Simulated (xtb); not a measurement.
# C2H7B2N (SMILES C=CBBN): GFN1-xTB

What is the vertical ionisation energy of C2H7B2N at GFN1-xTB? 

The results are computed with xtb 6.7.1.

3 further runs of the same task are left out: 3 set aside as unsound or not needed.

## (1) The molecule

The species is C2H7B2N (12 atoms), meant as a singlet with charge 0. SMILES: `C=CBBN`. Geometry: relaxed at GFN2-xTB. This is one conformer, not always the lowest.

Bond lengths: C1–C2 1.332 Å, C2–B3 1.552 Å, B3–B4 1.658 Å, B4–N5 1.386 Å, C1–H6 1.079 Å, C1–H7 1.081 Å, C2–H8 1.087 Å, B3–H9 1.177 Å, B4–H10 1.185 Å, N5–H11 1.007 Å, N5–H12 1.008 Å. Some angles: C1–C2–B3 124.3°, C2–B3–B4 121.6°, B3–B4–N5 125.4°, C1–C2–H8 116.6°, B3–C2–H8 118.8°, C2–C1–H6 121.4°, C2–C1–H7 123.1°, C2–B3–H9 116.3°, B4–B3–H9 122.2°, B3–B4–H10 119.8°.

## (2) Energy and gradient at GFN1-xTB

Input file struc.xyz:

```xyz
12

C     -0.267420     2.092520     1.158300
C     -0.671950     0.867370     0.825690
B     -0.499990     0.241440    -0.584390
B     -0.135890    -1.363670    -0.782910
N      1.142170    -1.900960    -0.798920
H      0.158790     2.761310     0.427020
H     -0.309020     2.473550     2.168890
H     -1.067500     0.249970     1.628210
H     -0.664610     0.964580    -1.498730
H     -1.008930    -2.151240    -0.928360
H      1.980600    -1.355110    -0.687000
H      1.343750    -2.879740    -0.927810
```

Run with:

```sh
$ xtb --grad --json --gfn 1 -- struc.xyz > struc.out 2> xtb.err
```

The program printed, cut to the lines that bear on the results:

```text
* xtb version 6.7.1
[...]
          :  # basis functions                  34          :
[...]
          :  # electrons                        26          :
[...]
          :  Hamiltonian                  GFN1-xTB          :
[...]
          :  net charge                          0          :
          :  unpaired electrons                  0          :
[...]
   *** convergence criteria satisfied after 9 iterations ***
[...]
         ::                     SUMMARY                     ::
         :::::::::::::::::::::::::::::::::::::::::::::::::::::
         :: total energy             -13.990089604850 Eh    ::
         :: gradient norm              0.024686910438 Eh/a0 ::
         :: HOMO-LUMO gap              3.212340115687 eV    ::
         ::.................................................::
         :: SCC energy               -14.208986850152 Eh    ::
         :: -> electrostatic           0.014867171110 Eh    ::
         :: repulsion energy           0.222341983636 Eh    ::
         :: dispersion energy         -0.003444738333 Eh    ::
         :: halogen bond corr.         0.000000000000 Eh    ::
         :: add. restraining           0.000000000000 Eh    ::
         :: total charge              -0.000000000000 e     ::
         :::::::::::::::::::::::::::::::::::::::::::::::::::::
[...]
        13        2.0000           -0.4071419             -11.0789 (HOMO)
        14                         -0.2890905              -7.8666 (LUMO)
[...]
     #   Z sym  total        # sym  WBO       # sym  WBO       # sym  WBO
 ---------------------------------------------------------------------------
     1   6      3.994 --     2      1.912     6      0.981     7      0.979
     2   6      3.974 --     1      1.912     3      1.060     8      0.967
     3   5      3.188 --     2      1.060     4      1.010     9      0.943
     4   5      3.409 --     5      1.392     3      1.010    10      0.925
     5   7      3.291 --     4      1.392    11      0.935    12      0.932
     6   1      1.007 --     1      0.981
     7   1      1.008 --     1      0.979
     8   1      1.005 --     2      0.967
     9   1      0.993 --     3      0.943
    10   1      0.990 --     4      0.925
    11   1      0.964 --     5      0.935
    12   1      0.966 --     5      0.932
 ---------------------------------------------------------------------------
[...]
          | TOTAL ENERGY              -13.990089604850 Eh   |
          | GRADIENT NORM               0.024686910438 Eh/α |
          | HOMO-LUMO GAP               3.212340115687 eV   |
           -------------------------------------------------
[...]
```

Standard error:

```text
normal termination of xtb
```

It took 0.022 s on 1 thread of Arm Neoverse V1, shared host.

## (3) The doublet cation: the charge distribution at GFN1-xTB

Input file coord:

```
$coord
     -0.505350560247      3.954289710302      2.188869770154  c
     -1.269801469442      1.639091748717      1.560327963842  c
     -0.944844165052      0.456255475530     -1.104337049970  b
     -0.256794883075     -2.576962824368     -1.479485480231  b
      2.158388487764     -3.592293773869     -1.509739995486  n
      0.300069611329      5.218119645190      0.806950849738  h
     -0.583963167032      4.674332055568      4.098608094440  h
     -2.017282638038      0.472374839373      3.076870973377  h
     -1.255930879688      1.822792025292     -2.832189234760  h
     -1.906601378919     -4.065254428340     -1.754346145058  h
      3.742791562434     -2.560786768742     -1.298241847618  h
      2.539319479966     -5.441919910130     -1.753306795689  h
$end
```

Run with:

```sh
$ xtb coord --gfn 1 --vfukui --wbo -c 1 --uhf 1 -P 1 | tee run.log
```

The program printed:

```text
* xtb version 6.7.1
   ID    Z sym.   atoms
    1    6 c      1, 2
    2    5 b      3, 4
    3    7 n      5
    4    1 h      6-12

           -------------------------------------------------
          |                Calculation Setup                |
           -------------------------------------------------

          program call               : xtb coord --gfn 1 --vfukui --wbo -c 1 --uhf 1 -P 1
          coordinate file            : coord
          omp threads                :                     1

           -------------------------------------------------
          |                 G F N 1 - x T B                 |
           -------------------------------------------------

      * Hamiltonian:
        H0-scaling (s, p, d)           1.850000    2.250000    2.000000
        zeta-weighting                 0.000000
      * Dispersion:
        s8                             2.400000
        a1                             0.630000
        a2                             5.000000
        s9                             0.000000
      * Repulsion:
        kExp                           1.500000
        rExp                           1.000000
      * Coulomb:
        alpha                          2.000000
        third order                    atomic
        anisotropic                    false
      * Halogen bond correction:
        rad-scale                      1.300000
        damping                        0.440000

          ...................................................
          :                      SETUP                      :
          :.................................................:
          :  # basis functions                  34          :
          :  # atomic orbitals                  34          :
          :  # shells                           24          :
          :  # electrons                        25          :
          :  # halogen bonds                     0          :
          :  max. iterations                   250          :
          :  Hamiltonian                  GFN1-xTB          :
          :  restarted?                      false          :
          :  GBSA solvation                  false          :
          :  PC potential                    false          :
          :  electronic temp.          300.0000000     K    :
          :  accuracy                    1.0000000          :
          :  -> integral cutoff          0.2500000E+02      :
          :  -> integral neglect         0.1000000E-07      :
          :  -> SCF convergence          0.1000000E-05 Eh   :
          :  -> wf. convergence          0.2000000E-04 e    :
          :  Broyden damping             0.4000000          :
          :  net charge                          1          :
          :  unpaired electrons                  1          :
          ...................................................

 iter      E             dE          RMSdq      gap      omega  full diag
   1    -13.6568941 -0.136569E+02  0.784E+00    3.15       0.0  T
   2    -13.6874693 -0.305753E-01  0.461E+00    3.27       1.0  T
   3    -13.6730230  0.144463E-01  0.142E+00    2.93       1.0  T
   4    -13.6910330 -0.180099E-01  0.360E-01    3.20       1.0  T
   5    -13.6923274 -0.129443E-02  0.795E-02    3.20       1.0  T
   6    -13.6923857 -0.583097E-04  0.133E-02    3.20       2.2  T
   7    -13.6923867 -0.101986E-05  0.608E-03    3.20       4.7  T
   8    -13.6923869 -0.166486E-06  0.139E-03    3.20      20.7  T
   9    -13.6923869 -0.897378E-08  0.907E-04    3.20      31.8  T
  10    -13.6923869 -0.451673E-08  0.257E-04    3.20     112.2  T
  11    -13.6923869 -0.934879E-09  0.388E-05    3.20     744.3  T
  12    -13.6923869 -0.148450E-10  0.644E-06    3.20    4481.9  T

   *** convergence criteria satisfied after 12 iterations ***

         #    Occupation            Energy/Eh            Energy/eV
      -------------------------------------------------------------
         1        2.0000           -0.9571508             -26.0454
       ...           ...                  ...                  ...
         7        2.0000           -0.7272047             -19.7882
         8        2.0000           -0.7009930             -19.0750
         9        2.0000           -0.6856785             -18.6583
        10        2.0000           -0.6672435             -18.1566
        11        2.0000           -0.6534635             -17.7816
        12        1.9996           -0.6404293             -17.4270
        13        1.0004           -0.6254726             -17.0200 (HOMO)
        14                         -0.5079446             -13.8219 (LUMO)
        15                         -0.4317807             -11.7493
        16                         -0.4082624             -11.1094
        17                         -0.3002598              -8.1705
        18                         -0.2855579              -7.7704
       ...                                ...                  ...
        34                          0.4179120              11.3720
      -------------------------------------------------------------
                  HL-Gap            0.1175280 Eh            3.1981 eV
             Fermi-level           -0.5998298 Eh          -16.3222 eV

 SCC (total)                   0 d,  0 h,  0 min,  0.007 sec
 SCC setup                      ...        0 min,  0.000 sec (  0.994%)
 Dispersion                     ...        0 min,  0.000 sec (  0.416%)
 classical contributions        ...        0 min,  0.000 sec (  0.118%)
 integral evaluation            ...        0 min,  0.001 sec ( 20.144%)
 iterations                     ...        0 min,  0.003 sec ( 36.871%)
 molecular gradient             ...        0 min,  0.003 sec ( 39.355%)
 printout                       ...        0 min,  0.000 sec (  1.927%)

         :::::::::::::::::::::::::::::::::::::::::::::::::::::
         ::                     SUMMARY                     ::
         :::::::::::::::::::::::::::::::::::::::::::::::::::::
         :: total energy             -13.473489673402 Eh    ::
         :: gradient norm              0.070291639143 Eh/a0 ::
         :: HOMO-LUMO gap              3.198099234967 eV    ::
         ::.................................................::
         :: SCC energy               -13.692386918699 Eh    ::
         :: -> electrostatic           0.108915400674 Eh    ::
         :: repulsion energy           0.222341983630 Eh    ::
         :: dispersion energy         -0.003444738333 Eh    ::
         :: halogen bond corr.         0.000000000000 Eh    ::
         :: add. restraining           0.000000000000 Eh    ::
         :: total charge               1.000000000420 e     ::
         :::::::::::::::::::::::::::::::::::::::::::::::::::::

Fukui index Calculation

Run single point for reduced species

 iter      E             dE          RMSdq      gap      omega  full diag
   1    -14.1984889 -0.141985E+02  0.117E+00    3.20       0.0  T
   2    -14.2080344 -0.954552E-02  0.644E-01    3.21       1.0  T
   3    -14.2088900 -0.855519E-03  0.340E-01    3.23       1.0  T
   4    -14.2089777 -0.877374E-04  0.159E-01    3.21       1.0  T
   5    -14.2089835 -0.582400E-05  0.318E-02    3.21       1.0  T
   6    -14.2089868 -0.327222E-05  0.485E-03    3.21       5.9  T
   7    -14.2089868 -0.616766E-07  0.679E-04    3.21      42.5  T
   8    -14.2089869 -0.174948E-08  0.209E-04    3.21     138.3  T
   9    -14.2089869 -0.495000E-10  0.538E-05    3.21     536.3  T
  10    -14.2089869 -0.104166E-10  0.112E-05    3.21    2588.0  T
     SCC iter.                  ...        0 min,  0.002 sec
     gradient                   ...        0 min,  0.003 sec

Run single point for oxidized species

 iter      E             dE          RMSdq      gap      omega  full diag
   1    -12.9445572 -0.129446E+02  0.117E+00    0.41       0.0  T
   2    -12.9507230 -0.616576E-02  0.925E-01    0.16       1.0  T
   3    -12.9527383 -0.201531E-02  0.676E-01    0.24       1.0  T
   4    -12.9557175 -0.297926E-02  0.443E-01    0.23       1.0  T
   5    -12.9577088 -0.199129E-02  0.258E-01    0.20       1.0  T
   6    -12.9587989 -0.109003E-02  0.626E-02    0.23       1.0  T
   7    -12.9588195 -0.206173E-04  0.180E-02    0.22       1.6  T
   8    -12.9588251 -0.565217E-05  0.489E-03    0.22       5.9  T
   9    -12.9588254 -0.273958E-06  0.194E-03    0.22      14.9  T
  10    -12.9588255 -0.531643E-07  0.498E-04    0.22      58.0  T
  11    -12.9588255 -0.263422E-08  0.129E-04    0.22     224.5  T
  12    -12.9588255 -0.189576E-09  0.338E-05    0.22     853.7  T
     SCC iter.                  ...        0 min,  0.002 sec
     gradient                   ...        0 min,  0.003 sec

Fukui functions:
     #        f(+)     f(-)     f(0)
     1c       0.111    0.104    0.107
     2c       0.031    0.053    0.042
     3b       0.140    0.110    0.125
     4b       0.132    0.102    0.117
     5n       0.033    0.050    0.041
     6h       0.051    0.057    0.054
     7h       0.074    0.080    0.077
     8h       0.055    0.058    0.056
     9h       0.107    0.112    0.110
    10h       0.145    0.146    0.145
    11h       0.052    0.056    0.054
    12h       0.070    0.073    0.071

           -------------------------------------------------
          |                Property Printout                |
           -------------------------------------------------

    * Orbital Energies and Occupations

         #    Occupation            Energy/Eh            Energy/eV
      -------------------------------------------------------------
         1        2.0000           -0.9571508             -26.0454
         2        2.0000           -0.8398994             -22.8548
         3        2.0000           -0.7992328             -21.7482
         4        2.0000           -0.7807371             -21.2449
         5        2.0000           -0.7675033             -20.8848
         6        2.0000           -0.7574629             -20.6116
         7        2.0000           -0.7272047             -19.7882
         8        2.0000           -0.7009930             -19.0750
         9        2.0000           -0.6856785             -18.6583
        10        2.0000           -0.6672435             -18.1566
        11        2.0000           -0.6534635             -17.7816
        12        1.9996           -0.6404293             -17.4270
        13        1.0004           -0.6254726             -17.0200 (HOMO)
        14                         -0.5079446             -13.8219 (LUMO)
        15                         -0.4317807             -11.7493
        16                         -0.4082624             -11.1094
        17                         -0.3002598              -8.1705
        18                         -0.2855579              -7.7704
        19                         -0.2762955              -7.5184
        20                         -0.2683506              -7.3022
        21                         -0.2579925              -7.0203
        22                         -0.2345244              -6.3817
        23                         -0.2291395              -6.2352
        24                         -0.0517213              -1.4074
       ...                                ...                  ...
        34                          0.4179120              11.3720
      -------------------------------------------------------------
                  HL-Gap            0.1175280 Eh            3.1981 eV
             Fermi-level           -0.5998298 Eh          -16.3222 eV

  Mulliken/CM5 charges         n(s)   n(p)   n(d)
     1      0.06899 -0.02827   1.091  2.840  0.000
     2     -0.06877 -0.05965   1.104  2.965  0.000
     3      0.24700  0.05900   1.095  1.658  0.000
     4      0.29509  0.17091   0.976  1.729  0.000
     5     -0.40796 -0.79546   1.446  3.962  0.000
     6      0.07566  0.13061   0.924  0.000  0.000
     7      0.09938  0.15226   0.901  0.000  0.000
     8      0.07906  0.13937   0.921  0.000  0.000
     9      0.02559  0.13685   0.974  0.000  0.000
    10      0.05514  0.17208   0.945  0.000  0.000
    11      0.25511  0.45167   0.745  0.000  0.000
    12      0.27571  0.47062   0.724  0.000  0.000

Wiberg/Mayer (AO) data.
largest (>0.10) Wiberg bond orders for each atom

 ---------------------------------------------------------------------------
     #   Z sym  total        # sym  WBO       # sym  WBO       # sym  WBO
 ---------------------------------------------------------------------------
     1   6      3.907 --     2      1.729     6      0.975     7      0.961
                             3      0.148
     2   6      3.961 --     1      1.729     3      1.140     8      0.957
     3   5      3.092 --     2      1.140     9      0.883     4      0.780
                             1      0.148
     4   5      3.320 --     5      1.518    10      0.827     3      0.780
     5   7      3.362 --     4      1.518    11      0.904    12      0.879
     6   1      0.997 --     1      0.975
     7   1      0.992 --     1      0.961
     8   1      0.996 --     2      0.957
     9   1      0.992 --     3      0.883
    10   1      0.978 --     4      0.827
    11   1      0.935 --     5      0.904
    12   1      0.922 --     5      0.879
 ---------------------------------------------------------------------------

Topologies differ in total number of bonds
Writing topology from bond orders to xtbtopo.mol

 dipole moment from electron density (au)
     X       Y       Z
   0.4629  -0.5149  -0.2388  total (Debye):    1.862

           -------------------------------------------------
          | TOTAL ENERGY              -13.473489673402 Eh   |
          | GRADIENT NORM               0.070291639143 Eh/α |
          | HOMO-LUMO GAP               3.198099234967 eV   |
           -------------------------------------------------

------------------------------------------------------------------------
------------------------------------------------------------------------
 total:
 * wall-time:     0 d,  0 h,  0 min,  0.026 sec
 *  cpu-time:     0 d,  0 h,  0 min,  0.026 sec
 * ratio c/w:     1.000 speedup
 SCF:
 * wall-time:     0 d,  0 h,  0 min,  0.007 sec
 *  cpu-time:     0 d,  0 h,  0 min,  0.007 sec
 * ratio c/w:     1.000 speedup
```

Standard error:

```text
normal termination of xtb
```

Run time: 0.038 s. Hardware: 1 thread of Arm Neoverse V1, shared host.

Atomic charges (e):

```tsv
atom	Mulliken
C1	+0.069
C2	-0.069
B3	+0.247
B4	+0.295
N5	-0.408
H6	+0.076
H7	+0.099
H8	+0.079
H9	+0.026
H10	+0.055
H11	+0.255
H12	+0.276
```

## (4) Summary of results

At GFN1-xTB:

```
                                          quantity         value
                     singlet C2H7B2N: total energy  -13.99009 Eh
                    singlet C2H7B2N: dipole moment        2.46 D
                      singlet C2H7B2N: HOMO energy     -11.08 eV
                      singlet C2H7B2N: LUMO energy      -7.87 eV
                    singlet C2H7B2N: HOMO–LUMO gap       3.21 eV
                singlet C2H7B2N: dispersion energy  -9.04 kJ/mol
         singlet C2H7B2N: largest force on an atom    0.700 eV/Å
                      doublet cation: total energy  -13.47349 Eh
       doublet cation: HOMO energy (partly filled)     -17.02 eV
                       doublet cation: LUMO energy     -13.82 eV
                 doublet cation: dispersion energy  -9.04 kJ/mol
vertical ionisation energy (to the doublet cation)     14.057 eV
```

In words: The vertical ionisation energy comes to 14.06 eV (324 kcal/mol). The largest force (singlet C2H7B2N) is 0.70 eV/Å: the shape isn't a stationary point for this species at this level. No empirical shift is applied, and without it xTB methods put this difference several eV too high. Mulliken charges (singlet C2H7B2N) run from -0.44 on N5 to +0.21 on H12. Mulliken charges (doublet cation) run from -0.41 on N5 to +0.30 on B4.
